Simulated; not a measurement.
**InF (zincblende type): how the settings move a single-point run**

How sensitive is a single-point run of InF (zincblende type) to its settings? A reference run comes first, then one run with altered input.

Program: an electronic-structure code. Level of theory: reference: DFT, PBEsol, all-electron PAW with datasets made for the crystal, scalar-relativistic. These are calculated values, not measurements.

### Step 1. The starting structure

The structure is cubic, space group F-43m (No. 216). The conventional cell has a = 4.304 Å, b = 4.304 Å, c = 4.304 Å, α = 90.00°, β = 90.00°, γ = 90.00°. Around In (site symmetry -43m) lie 4 F at 1.86 Å. F (site symmetry -43m) is surrounded by 4 In at 1.86 Å.

Structure file:

```xyz
2
Lattice="0.0000 2.1518 2.1518 2.1518 0.0000 2.1518 2.1518 2.1518 0.0000" Properties=species:S:1:pos:R:3 pbc="T T T"
In    0.0000    0.0000    0.0000
F     1.0759    1.0759    1.0759
```

### Step 2. The reference run

input.yaml

```yaml
crystal:
  lattice:
    - [0.0, 2.1518061857, 2.1518061857]
    - [2.1518061857, 0.0, 2.1518061857]
    - [2.1518061857, 2.1518061857, 0.0]
  atoms:
    - { symbol: In, position: [0.0, 0.0, 0.0] }
    - { symbol: F, position: [0.25, 0.25, 0.25] }
kpoints:
  mp_grid: { grid: [14, 14, 14] }
scf:
  occupations: { method: fermi_dirac, width: 0.08 }
hamiltonian:
  xc: pbesol
  pseudopotentials: { kind: all_electron, datasets: crystal }
output:
  forces: true
  stress: true
  eigenvalues: true
```

Started as:

```bash
> dft run input.yaml --threads 1 --pin off --max-ram 2048MiB --backend cpu --events-out ev --progress --plain --runs-dir out
```

From the output:

```text
[...]
Basis set: ecut = 560 eV, 609 PW (Γ), exchange–correlation on 48×48×48 points (8 copies of the dense FFT grid, shifted against one another)
[...]
k-points: 104 of 2744 (time reversal used)
[...]
SCF iter   1: F=—  HF=-162677.662941 eV  |F-HF|=—  |Δ(HF+E_count)|=         —  Δρ=1.41e-1  dr2=2.32e0  ethr=1.13e-2  ⟨swp⟩=3.0  Hψ=8066  notcnv=0
preconditioner: auto → none  [metal: Δε(μ)=0.122 eV  Ē_g=22.994 eV  σ=0.080 eV  W_gap=0.33  n_scr=8 (ndim 8)  ℏωp=37.2 eV  f_vac=0.000  D(μ)=0.46/eV (n_scr^D=0)  sad-step TF]
[...]
SCF iter   2: F=—  HF=-162677.022381 eV  |F-HF|=—  |Δ(HF+E_count)|=   6.41e-1  Δρ=3.54e-2  dr2=1.94e-1  ethr=9.83e-4  ⟨swp⟩=2.1  Hψ=6065  notcnv=0  defer=2
[...]
SCF iter   7: F=—  HF=-162676.961480 eV  |F-HF|=—  |Δ(HF+E_count)|=   1.02e-4  Δρ=4.14e-5  dr2=1.93e-7  ethr=1.03e-8  ⟨swp⟩=3.0  Hψ=3551  notcnv=0  defer=1
SCF iter   8: F=-162676.961480 eV  HF=-162676.961480 eV  |F-HF|=1.26e-8  |Δ(HF+E_count)|=   5.87e-8  Δρ=1.17e-5  dr2=1.52e-8  ethr=9.65e-10  ⟨swp⟩=3.0  Hψ=3069  notcnv=0  defer=1
[...]
SCF converged after 8 iterations
Free energy (F): -162676.961475 eV
[...]
E sigma→0 (E₀):  -162676.955216 eV
[...]
Fermi energy:    25.416066 eV
[...]
  P = ⅓ Tr σ = 198.7917 GPa (1987.917 kbar)
[...]
```

Run time: 30 s. Hardware: 1 thread of Arm Neoverse V1, shared host; peak memory 0.7 GiB.

### Step 3. Variant: dr2_threshold 1.0e-05

Edit input.yaml of step 2 so:

```diff
@@ -12,2 +12,3 @@
   occupations: { method: fermi_dirac, width: 0.08 }
+  convergence: { dr2_threshold: 1.0e-05 }
 hamiltonian:
```

Started as:

```bash
> dft run input.yaml --threads 1 --pin off --max-ram 2048MiB --backend cpu --events-out ev --progress --plain --runs-dir out
```

What it wrote:

```text
Warning: scf.convergence.dr2_threshold = 1e-5 eV is looser than this run's default, which is 1e-7 eV or tighter. The error in the forces grows as the threshold's square root, so leave the key out unless less accurate forces are enough
Warning: output.stress: scf.convergence.dr2_threshold = 1e-5 eV is looser than the 6.25e-8 eV advised for a printed stress on datasets or a basis made for the crystal, by an estimate of what a threshold leaves in their stress. Set scf.convergence.dr2_threshold to 6.25e-8 eV or tighter
hamiltonian.pseudopotentials.datasets: crystal makes datasets for this crystal and solves the spheres of its atoms anew in each pass: cutoff 560.0 eV, the density's 2240.0 eV; for an error of 0.50 meV an atom under PBE, 1.0 meV for the cell; an energy difference from a run of another recipe may be off by several times the error for the cell, under r2SCAN by more, where some 0.1 meV an atom stays at smaller errors; F in spheres of 0.852 Å, 7 of its electrons in bands; In in spheres of 1.005 Å, 13 of its electrons in bands, 8 on its site; only band paths and densities of states list, in semicore columns, the levels of the semicore shells that are solved separately: 4s of In, 4p of In
Engine: dft
Pseudopotentials: kind: all_electron
Pseudopotential: In, paw, valence charge 21, recommended cutoff 560 eV (normal), Koelling and Harmon's equation, gaussian nucleus
Pseudopotential: F, paw, valence charge 7, recommended cutoff 560 eV (normal), Koelling and Harmon's equation, gaussian nucleus
Functional definition: PBEsol
  exchange = pbesol_x
  correlation = pbesol_c
Crystal: 2 atoms, lattice volume = 19.927 Å³
Basis set: ecut = 560 eV, 609 PW (Γ), exchange–correlation on 48×48×48 points (8 copies of the dense FFT grid, shifted against one another)
Bands: 14, of which v1, the nominal top of the filled ones, is band 10 counted from 1 (9 counted from 0)
Symmetry: 24 space group operations
Space group: F-43m (ITA 216), of the structure as read, at distance tolerance 2.7e-5 Å
k-points: 104 of 2744 (time reversal used)
Non-local potential: In, projectors of the file, l = 0: 1, l = 1: 1, l = 2: 2
Non-local potential: F, projectors of the file, l = 0: 1, l = 1: 2
PAW form: soft (Blöchl's): semilocal exchange-correlation on the pseudo side does not see the compensation charge
PAW one-centre angular grid: In, 590 points (default); XC on its mesh's 1763 points in the sphere
PAW one-centre angular grid: F, 110 points (default); XC on its mesh's 1877 points in the sphere
Initial density: superposition of atomic densities (neutral atoms: chi_scale 0, normalization atom)
Initial wavefunctions: pseudopotential atomic-orbital guess
Functional: x = pbesol(κ = 0.804, μ = 0.12345679012345678), c = pbesol(β = 0.046)
iter 1 solved again at ethr=1.13e-2 eV; its pass at ethr=1.00e-1 eV (dr2=2.26e0 eV) is discarded
SCF iter   1: F=—  HF=-162677.662941 eV  |F-HF|=—  |Δ(HF+E_count)|=         —  Δρ=1.41e-1  dr2=2.32e0  ethr=1.13e-2  ⟨swp⟩=3.0  Hψ=8066  notcnv=0
preconditioner: auto → none  [metal: Δε(μ)=0.122 eV  Ē_g=22.994 eV  σ=0.080 eV  W_gap=0.33  n_scr=8 (ndim 8)  ℏωp=37.2 eV  f_vac=0.000  D(μ)=0.46/eV (n_scr^D=0)  sad-step TF]
iter 2 solved again at ethr=9.83e-4 eV; its pass at ethr=1.13e-2 eV (dr2=1.97e-1 eV) is discarded
SCF iter   2: F=—  HF=-162677.022381 eV  |F-HF|=—  |Δ(HF+E_count)|=   6.41e-1  Δρ=3.54e-2  dr2=1.94e-1  ethr=9.83e-4  ⟨swp⟩=2.1  Hψ=6065  notcnv=0  defer=2
SCF iter   3: F=—  HF=-162676.963852 eV  |F-HF|=—  |Δ(HF+E_count)|=   5.85e-2  Δρ=1.28e-2  dr2=1.60e-2  ethr=9.70e-4  ⟨swp⟩=2.4  Hψ=2965  notcnv=0  defer=1
SCF iter   4: F=—  HF=-162676.960403 eV  |F-HF|=—  |Δ(HF+E_count)|=   3.45e-3  Δρ=2.34e-3  dr2=6.70e-4  ethr=8.02e-5  ⟨swp⟩=2.5  Hψ=3647  notcnv=0  defer=1
SCF iter   5: F=—  HF=-162676.961349 eV  |F-HF|=—  |Δ(HF+E_count)|=   9.47e-4  Δρ=9.46e-4  dr2=1.06e-4  ethr=3.35e-6  ⟨swp⟩=3.0  Hψ=4299  notcnv=0  defer=1
SCF iter   6: F=-162676.961437 eV  HF=-162676.961438 eV  |F-HF|=1.19e-6  |Δ(HF+E_count)|=   8.88e-5  Δρ=1.63e-4  dr2=2.55e-6  ethr=5.31e-7  ⟨swp⟩=2.4  Hψ=2579  notcnv=0  defer=1
668 of the run's printed levels, from -6.79 eV on, may lie off, as they stand: their residual norms reach 0.0024 eV (residual_norms_ev in the JSON report holds each one's)
SCF 1 converged in 6 iterations: F = -162676.961475 eV  dr2 = 2.55e-6
  Residual-converged pass: ⟨swp⟩=4.0  Hψ=3830  notcnv=0  max |occ|·‖R‖ = 6.6e-5 eV (tolerance 6.7e-5 eV)  dr2=2.57e-6  dr2_onsite=5.05e-6  max |Δocc| = 1.7e-8
SCF converged after 6 iterations
Free energy (F): -162676.961475 eV
Harris-Foulkes:  -162676.961476 eV  (|F-HF|=1.19e-6)
Internal energy: -162676.948958 eV  (E = F + TS)
E sigma→0 (E₀):  -162676.955217 eV
Entropy (-TS):   -0.012518 eV (-6.259 meV/atom)
Past the cutoff: the bands carry plane waves up to 1.75 times it, of which those up to 1.5 times it add -0.000385 eV an atom, each by itself; the spheres take 0.000253 eV an atom off the energy for waves past 1.75 times it
By the cutoff:   a pressure is off by up to 0.009 GPa (1.2 times the spheres' own share and the shells' term, over an atom's volume, and 0.004 GPa: a bound that held against runs at twice the plane waves)
Past the cutoffs: a stress includes 0.0047 GPa for waves and charges beyond them, in addition to the slope of what the spheres take
In the spheres:  the bands' charges fall short by 2.1e-6 e at most (sound up to 1e-3), those of shells solved beside the bands by 1.4e-6 e (sound up to 5e-4)
Fermi energy:    25.415826 eV
--- Per-component energies (eV) ---
  The terms above E_closure are by the made datasets' own strengths, without shells solved beside the bands.
--- Forces (eV/Å), atoms counted from 1 ---
  atom   1  In    -0.00000000     0.00000000     0.00000000
  atom   2  F      0.00000000    -0.00000000     0.00000000
  max |Σ_I F_I| component: 5.55e-17 eV/Å
--- Stress (GPa, compression-positive) ---
      198.773013       0.000000       0.000000
        0.000000     198.773013      -0.000000
       -0.000000      -0.000000     198.773013
  P = ⅓ Tr σ = 198.7730 GPa (1987.730 kbar)
  It holds what live shells' own plane waves past their cutoff add
--- Band table (eV; the first three rows and the last of 104) ---
  k-point 0: bands = ["-6.8044", "6.2147", "6.2147", "6.2147", "8.2875", "8.2875", "15.9571", "15.9571", "15.9571", "16.8286", "34.1282", "34.1282"]
  k-point 1: bands = ["-6.7853", "6.2450", "6.2450", "6.2472", "8.2821", "8.2821", "15.5392", "15.9141", "15.9141", "17.2743", "33.3642", "34.1891"]
  k-point 2: bands = ["-6.7327", "6.3270", "6.3270", "6.3598", "8.2734", "8.2734", "14.7926", "15.7894", "15.7894", "18.0972", "31.7325", "34.3206"]
  k-point 103: bands = ["-6.3486", "6.7773", "7.4109", "8.0105", "8.3394", "9.4596", "11.4155", "12.4550", "13.6864", "25.5633", "28.1648", "28.7771"]
```

It took 24 s on 1 thread of Arm Neoverse V1, shared host; peak memory 0.7 GiB.

Same state: the changed convergence setting leaves the energy within 0.5 meV/atom. Cost: 6 SCF cycles against 8.

### Step 4. Side by side

```csv
run,ending,energy change,pressure (GPa),gap (eV),force (eV/Å),cycles,time
reference,converged,0,198.8,0.00,0.00,8,30 s
1: dr2_threshold 1.0e-05,converged,0.0 meV/atom,198.8,0.00,0.00,6,24 s
```

Residual by cycle in the longest SCF loop of each run; runs are numbered as in the table. The quantity is the density residual dr2, in eV.

```csv
cycle,reference,run 1
1,2.32,2.32
2,0.194,0.194
3,0.016,0.016
4,6.7e-4,6.7e-4
5,1.0e-4,1.1e-4
6,2.1e-6,2.6e-6
7,1.9e-7,-
8,1.5e-8,-
```

**Reading.** Same state: the changed convergence setting leaves the energy within 0.5 meV/atom. Cost: 6 SCF cycles against 8. The structure is not at rest: the sound run finds 199 GPa, so these are no properties of the relaxed crystal. 
